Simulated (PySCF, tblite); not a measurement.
# C6H10AsBO: geometry, infrared bands and NMR shifts

Wanted: the infrared bands and NMR shifts of C6H10AsBO (`C=C[C@@H](C#CC)B(O)[AsH2]`), by calculation.

Computed with tblite 0.8.0 and PySCF 2.14.0, with density-fitted response routines of our own, on a single molecule in the gas phase. Atoms are numbered from 0 throughout.

## Step 1: The molecule as given

19 atoms, charge 0, multiplicity 1; geometry from: force field or distance geometry start.

Bonds of the start (Å): C0–C1 1.33, C1–C2 1.49, C2–C3 1.45, C3–C4 1.23, C4–C5 1.46, C2–B6 1.60, B6–O7 1.48, B6–As8 2.06, C0–H9 1.08, C0–H10 1.09, C1–H11 1.07, C2–H12 1.12, C5–H13 1.09, C5–H14 1.12, C5–H15 1.12, O7–H16 0.97, As8–H17 1.55, As8–H18 1.58.

## Step 2: Geometry optimisation with GFN2-xTB

Job settings and geometry (Å):

```
{"job": {"kind": "relax", "xc": "GFN2-xTB", "basis": "xTB"}, "charge": 0, "multiplicity": 1}
C      0.196100     2.386700    -0.299100
C     -0.283400     1.461000    -1.132100
C     -0.351300     0.023400    -0.744300
C      0.896800    -0.475500    -0.203800
C      1.957900    -0.894000     0.265700
C      3.237400    -1.375800     0.787800
B     -1.528500    -0.263300     0.293400
O     -1.576900    -1.665400     0.768100
As    -3.401800     0.508400    -0.052300
H      0.536600     2.182400     0.706200
H      0.197400     3.406900    -0.684800
H     -0.622500     1.725600    -2.114000
H     -0.667200    -0.548700    -1.653500
H      3.185900    -1.373900     1.874300
H      4.058200    -0.714700     0.421600
H      3.474100    -2.394800     0.396800
H     -1.059800    -1.818000     1.576400
H     -4.310500     0.063200     1.125400
H     -3.948400    -0.224400    -1.339300
```

On the command line:

```bash
> OMP_NUM_THREADS=1 python probes_run.py task.json out
```

One launch serves the whole session: the jobs run in the order shown.

Standard output:

```text
step      E/eV     max force
  0    -693.27228    4.254
  1    -693.49684    9.332
  2    -694.04651    2.539
  3    -694.24380    1.540
  4    -694.47843    1.340
  5    -694.63180    1.127
  6    -694.70090    0.986
  7    -694.85611    0.940
  8    -694.90656    0.983
  9    -694.95144    0.570
 10    -694.97531    0.569
 11    -694.99287    0.446
 12    -695.01160    0.494
 13    -695.02482    0.366
 14    -695.03579    0.289
 15    -695.04112    0.190
 16    -695.04446    0.171
 17    -695.04777    0.168
 18    -695.05137    0.205
 19    -695.05521    0.165
 20    -695.05941    0.168
 21    -695.06315    0.160
 22    -695.06585    0.138
 23    -695.06752    0.159
 24    -695.06895    0.103
 25    -695.07070    0.124
 26    -695.07293    0.186
 27    -695.07540    0.200
 28    -695.07814    0.160
 29    -695.08122    0.175
 30    -695.08447    0.176
 31    -695.08774    0.157
 32    -695.09108    0.179
 33    -695.09433    0.147
 34    -695.09741    0.162
 35    -695.10027    0.143
 36    -695.10308    0.147
 37    -695.10629    0.146
 38    -695.11000    0.168
 39    -695.11371    0.162
 40    -695.11708    0.127
 41    -695.12020    0.157
 42    -695.12325    0.152
 43    -695.12584    0.188
 44    -695.12811    0.136
 45    -695.12979    0.115
 46    -695.13170    0.097
 47    -695.13298    0.095
 48    -695.13462    0.101
 49    -695.13577    0.088
 50    -695.13696    0.071
 51    -695.13803    0.070
 52    -695.13913    0.075
 53    -695.14027    0.090
 54    -695.14142    0.091
 55    -695.14226    0.067
 56    -695.14276    0.051
 57    -695.14317    0.051
 58    -695.14387    0.070
 59    -695.14515    0.097
 60    -695.14694    0.116
 61    -695.14908    0.127
 62    -695.15121    0.146
 63    -695.15348    0.163
 64    -695.15643    0.168
 65    -695.15968    0.138
 66    -695.16171    0.153
 67    -695.16410    0.168
 68    -695.16588    0.134
 69    -695.16847    0.121
 70    -695.17082    0.124
 71    -695.17339    0.093
 72    -695.17484    0.100
 73    -695.17583    0.110
 74    -695.17689    0.127
 75    -695.17818    0.093
 76    -695.18058    0.091
 77    -695.18138    0.081
 78    -695.18228    0.082
 79    -695.18280    0.070
 80    -695.18330    0.056
 81    -695.18374    0.058
 82    -695.18411    0.043
 83    -695.18441    0.047
 84    -695.18471    0.045
 85    -695.18514    0.081
 86    -695.18566    0.085
 87    -695.18619    0.051
 88    -695.18652    0.039
 89    -695.18675    0.039
 90    -695.18698    0.035
 91    -695.18723    0.033
 92    -695.18740    0.030
 93    -695.18756    0.040
 94    -695.18775    0.044
 95    -695.18801    0.041
 96    -695.18828    0.043
 97    -695.18846    0.039
 98    -695.18857    0.023
 99    -695.18865    0.019
100    -695.18873    0.020
101    -695.18882    0.020
102    -695.18891    0.019
103    -695.18903    0.025
104    -695.18920    0.029
105    -695.18939    0.050
106    -695.18954    0.061
107    -695.18966    0.026
108    -695.18975    0.021
109    -695.18982    0.018
110    -695.18990    0.025
111    -695.19000    0.027
112    -695.19009    0.033
113    -695.19019    0.026
114    -695.19028    0.025
115    -695.19036    0.022
116    -695.19042    0.016
117    -695.19046    0.010
118    -695.19048    0.013
119    -695.19051    0.018
120    -695.19055    0.019
121    -695.19060    0.017
122    -695.19065    0.013
123    -695.19068    0.010
124    -695.19070    0.010
125    -695.19071    0.010
126    -695.19073    0.010
```

Relaxation path: (not every step is listed)

```csv
step,energy from step 0 (eV),largest force (eV/Å)
0,0.0000,4.2538
1,-0.2246,9.3317
2,-0.7742,2.5388
3,-0.9715,1.5404
4,-1.2061,1.3405
5,-1.3595,1.1266
6,-1.4286,0.9859
7,-1.5838,0.9401
8,-1.6343,0.9829
19,-1.7829,0.1650
30,-1.8122,0.1765
41,-1.8479,0.1572
52,-1.8668,0.0751
63,-1.8812,0.1627
74,-1.9046,0.1271
85,-1.9129,0.0815
96,-1.9160,0.0430
107,-1.9174,0.0262
118,-1.9182,0.0127
121,-1.9183,0.0172
122,-1.9184,0.0129
123,-1.9184,0.0105
124,-1.9184,0.0099
125,-1.9184,0.0105
126,-1.9185,0.0098
```

Close pairs (by a distance rule), those that changed most:

```csv
bond,before (Å),after (Å),change (Å)
B6–O7,1.481,1.330,-0.151
As8–H18,1.579,1.509,-0.070
As8–H17,1.553,1.497,-0.056
C3–C4,1.233,1.201,-0.033
B6–As8,2.055,2.028,-0.027
C5–H15,1.117,1.090,-0.026
C2–B6,1.595,1.622,+0.026
C5–H14,1.116,1.090,-0.026
```

The final coordinates are the input of the step that follows.

## Step 3: Infrared spectrum with GFN2-xTB

Job settings and geometry (Å):

```
{"job": {"kind": "ir", "xc": "GFN2-xTB", "basis": "xTB"}, "charge": 0, "multiplicity": 1}
C      0.448165     2.397137    -0.521224
C     -0.488372     1.551629    -0.908895
C     -0.457572     0.061046    -0.716870
C      0.817414    -0.435793    -0.237746
C      1.791139    -0.911873     0.278998
C      3.018946    -1.454031     0.824664
B     -1.649930    -0.346350     0.303848
O     -1.399273    -1.045288     1.406972
As    -3.553539     0.301942     0.037922
H      1.354700     2.056635    -0.047698
H      0.351707     3.458182    -0.674881
H     -1.395826     1.912824    -1.387256
H     -0.667470    -0.404630    -1.691889
H      2.986158    -1.438173     1.914716
H      3.871522    -0.862181     0.491321
H      3.154805    -2.483212     0.491262
H     -0.484056    -1.306706     1.565106
H     -4.148532    -1.045364     0.305098
H     -3.559791     0.003460    -1.440912
```

Standard output:

```text
mode    cm-1     km/mol
  1      18.2      0.00
  2      31.9      1.18
  3      56.4      0.11
  4      67.3      0.18
  5      99.9      0.60
  6     119.0      0.15
  7     142.3      0.32
  8     211.9      0.32
  9     243.1      6.49
 10     258.3      2.45
 11     261.4      4.19
 12     325.9      1.66
 13     366.7      2.96
 14     394.7      5.02
 15     535.3      5.93
 16     565.1      7.43
 17     618.6      3.20
 18     670.7     32.09
 19     708.1     58.64
 20     725.2    108.95
 21     779.2     42.21
 22     874.4     12.86
 23     888.5     26.42
 24     969.0     16.18
 25    1011.0     39.93
 26    1015.1    146.42
 27    1027.8     13.23
 28    1029.6     10.85
 29    1051.1    139.52
 30    1071.9     77.36
 31    1091.4    133.81
 32    1181.4     25.55
 33    1267.2     22.80
 34    1284.5    126.31
 35    1299.7     75.78
 36    1396.0      2.13
 37    1405.6      2.58
 38    1461.6      4.05
 39    1463.7      4.82
 40    1707.0     28.25
 41    1866.9    756.10
 42    1943.2    700.16
 43    2398.1      0.39
 44    2854.2     51.10
 45    2983.9     76.77
 46    2991.4     31.48
 47    2996.4     25.92
 48    3005.3     39.31
 49    3099.9     16.30
 50    3126.4     42.97
 51    3442.5     28.52
```

Which atoms move in the most intense modes:

```csv
cm⁻¹,km/mol,atoms
725,109.0,"H16 44 %, H18 18 %"
1015,146.4,"H18 39 %, H17 37 %, H11 10 %"
1051,139.5,"H16 28 %, C1 11 %, H12 11 %, B6 11 %"
1072,77.4,"H16 28 %, B6 13 %"
1091,133.8,"H12 58 %, C2 26 %"
1284,126.3,"B6 47 %, O7 22 %, H11 20 %"
1867,756.1,H18 99 %
1943,700.2,H17 99 %
```

## Step 4: Shielding tensors: PBE0/pcSseg-1

Same as in step 3 but for these lines:

```diff
@@ -1,2 +1,2 @@
-{"job": {"kind": "ir", "xc": "GFN2-xTB", "basis": "xTB"}, "charge": 0, "multiplicity": 1}
+{"job": {"kind": "nmr", "xc": "PBE0", "basis": "pcSseg-1"}, "charge": 0, "multiplicity": 1}
 C      0.448165     2.397137    -0.521224
```

Level: GIAO PBE0/pcSseg-1 NMR shielding, non-relativistic, gas phase.

Standard output:

```text
coarse grid: 73496 points
cycle   1  E = -2569.5117601954  dE =  3.576e-01  |g| = 9.632e-01  |ddm| = 4.492e+00
cycle   2  E = -2569.4189483950  dE =  9.281e-02  |g| = 1.106e+00  |ddm| = 1.673e+00
cycle   3  E = -2569.6149223249  dE = -1.960e-01  |g| = 2.613e-01  |ddm| = 1.246e+00
cycle   4  E = -2569.6270659320  dE = -1.214e-02  |g| = 5.746e-02  |ddm| = 2.482e-01
cycle   5  E = -2569.6275457374  dE = -4.798e-04  |g| = 2.835e-02  |ddm| = 7.657e-02
cycle   6  E = -2569.6277300816  dE = -1.843e-04  |g| = 9.400e-03  |ddm| = 3.011e-02
cycle   7  E = -2569.6277509174  dE = -2.084e-05  |g| = 2.097e-03  |ddm| = 9.894e-03
cycle   8  E = -2569.6277517815  dE = -8.641e-07  |g| = 9.165e-04  |ddm| = 2.493e-03
final grid: 156464 points
cycle   9  E = -2569.6277089466  dE =  3.210e-07  |g| = 1.548e-03  |ddm| = 4.765e-03
cycle  10  E = -2569.6277077008  dE =  1.246e-06  |g| = 2.745e-03  |ddm| = 3.959e-03
cycle  11  E = -2569.6277095202  dE = -1.819e-06  |g| = 2.368e-04  |ddm| = 2.449e-03
cycle  12  E = -2569.6277095338  dE = -1.359e-08  |g| = 4.227e-05  |ddm| = 2.307e-04
cycle  13  E = -2569.6277095343  dE = -4.557e-10  |g| = 7.474e-06  |ddm| = 4.869e-05
converged SCF energy = -2569.6277095343

GIAO shielding tensors (ppm)
atom      isotropic    diamagn.    paramagn.     s11        s22        s33       span
  0 C       66.163     255.299    -189.136    -48.051     76.852    169.688    217.738
  1 C       46.869     258.852    -211.983    -71.944     56.684    155.868    227.811
  2 C      146.728     258.612    -111.883    133.061    147.781    159.342     26.281
  3 C      104.688     262.905    -158.217     17.984     21.219    274.861    256.877
  4 C       93.894     271.618    -177.724      9.185     18.752    253.745    244.561
  5 C      182.127     253.118     -70.991    174.547    175.086    196.749     22.201
  6 B       46.161     190.599    -144.437     -2.370     42.076     98.778    101.148
  7 O      138.008     386.667    -248.659     -3.195    107.122    310.096    313.292
  8 As    1903.163    2878.437    -975.274   1759.532   1924.047   2025.910    266.378
  9 H       25.898      33.577      -7.679     23.299     24.045     30.351      7.052
 10 H       26.281      29.032      -2.751     23.508     25.021     30.314      6.806
 11 H       25.628      32.100      -6.472     22.933     23.634     30.318      7.386
 12 H       28.511      32.584      -4.073     23.111     29.442     32.981      9.871
 13 H       29.586      30.032      -0.446     24.169     28.239     36.351     12.182
 14 H       29.438      28.873       0.565     23.906     27.748     36.661     12.755
 15 H       29.559      28.279       1.281     24.320     27.676     36.682     12.361
 16 H       24.193      33.803      -9.610     17.850     22.778     31.952     14.102
 17 H       29.400      28.972       0.429     22.017     24.364     41.821     19.804
 18 H       29.579      30.084      -0.504     22.098     25.973     40.667     18.569
```

Wall time 49 s (1 thread of Intel Xeon Platinum 8488C, shared host); peak memory 1.1 GiB.

The references, computed at this level on geometries of the same kind, shield at (ppm): ¹H TMS 31.72, ¹³C TMS 186.9, ¹⁷O H2O 336.1, ¹¹B BF3·OEt2 100.1, ⁷⁵As AsH3 1989. Their shielding less the atom's gives the shift. The references are single molecules in the gas phase, so shifts against H2O, NH3, PH3, H3PO4 or CFCl3 are not on the usual liquid scales and can be off by tens of ppm. Shifts against hydride references such as AlH4− lie on their own scale. Atoms listed in one row are averaged.

```csv
atoms,environment,σ (ppm),δ (ppm)
C1,alkene CH,46.9,140.1
C0,terminal =CH2 carbon,66.2,120.8
C4,alkyne carbon,93.9,93.0
C3,alkyne carbon,104.7,82.2
C2,allylic sp3 CH bonded to B,146.7,40.2
C5,propargylic methyl carbon,182.1,4.8
H16,hydrogen on an oxygen bonded to B,24.19,7.52
H11,hydrogen on an alkene CH,25.63,6.09
H9,hydrogen on a terminal =CH2 carbon,25.90,5.82
H10,hydrogen on a terminal =CH2 carbon,26.28,5.44
H12,hydrogen on an allylic sp3 CH bonded to B,28.51,3.21
"H17, H18",hydrogen on an arsenic bonded to B,29.49,2.23
"H13, H14, H15",hydrogen on a propargylic methyl carbon,29.53,2.19
B6,"boron bonded to C, As, O",46.2,53.9
O7,"oxygen bonded to B, H",138.0,198.1
As8,"arsenic bonded to B, 2 H",1903,86
```

Charges from the same density, by scheme (e):

```csv
atoms,Mulliken,IAO,Hirshfeld,ESP fit
C0,-0.11,-0.33,-0.11,-0.47
C1,-0.24,-0.12,-0.04,-0.02
C2,-0.39,-0.29,-0.09,0.03
C3,0.01,-0.07,-0.05,-0.34
C4,-0.37,-0.08,-0.05,0.15
C5,-0.18,-0.44,-0.10,-0.53
B6,0.56,0.25,0.17,0.34
O7,-0.36,-0.49,-0.23,-0.49
As8,-0.27,0.08,0.04,-0.22
```

Mayer bond orders: C0–C1 2.01, C1–C2 1.02, C2–C3 1.14, C3–C4 2.57, C4–C5 1.23, C2–B6 0.81, B6–O7 1.40, B6–As8 0.96.

## Step 5: Summary of results

```
                                                              quantity                                         value
                             strongest single infrared mode (GFN2-xTB)                         1867 cm⁻¹, 756 km/mol
                                          zero-point energy (GFN2-xTB)                                 86.4 kcal/mol
                                ¹³C shifts against TMS (PBE0/pcSseg-1)       140.1, 120.8, 93.0, 82.2, 40.2, 4.8 ppm
¹H shifts against TMS (PBE0/pcSseg-1, means over atoms taken as alike)  7.52, 6.09, 5.82, 5.44, 3.21, 2.23, 2.19 ppm
                           ¹¹B shifts against BF3·OEt2 (PBE0/pcSseg-1)                                      53.9 ppm
                                ¹⁷O shifts against H2O (PBE0/pcSseg-1)                                     198.1 ppm
                              ⁷⁵As shifts against AsH3 (PBE0/pcSseg-1)                                        86 ppm
```

**Reading.** Relaxing lowered the energy by 1.918 eV in 126 steps; the close pair that moved most is B6–O7, from 1.481 to 1.330 Å. All 51 modes are real, so the xTB geometry is a minimum. The strongest single mode, at 1867 cm⁻¹, moves mainly H18. GFN2-xTB is a fitted tight-binding method: band positions and strengths are rough. Its intensities can rank the bands wrongly. C1 (alkene CH) lies farthest downfield among carbon, at 140.1 ppm; the olefinic region. At PBE0/pcSseg-1: Shielding is most anisotropic at O7 (span 313 ppm, paramagnetic term -249 ppm). Spin-orbit coupling is left out, which matters for shieldings and couplings at and beside the heavy atoms.
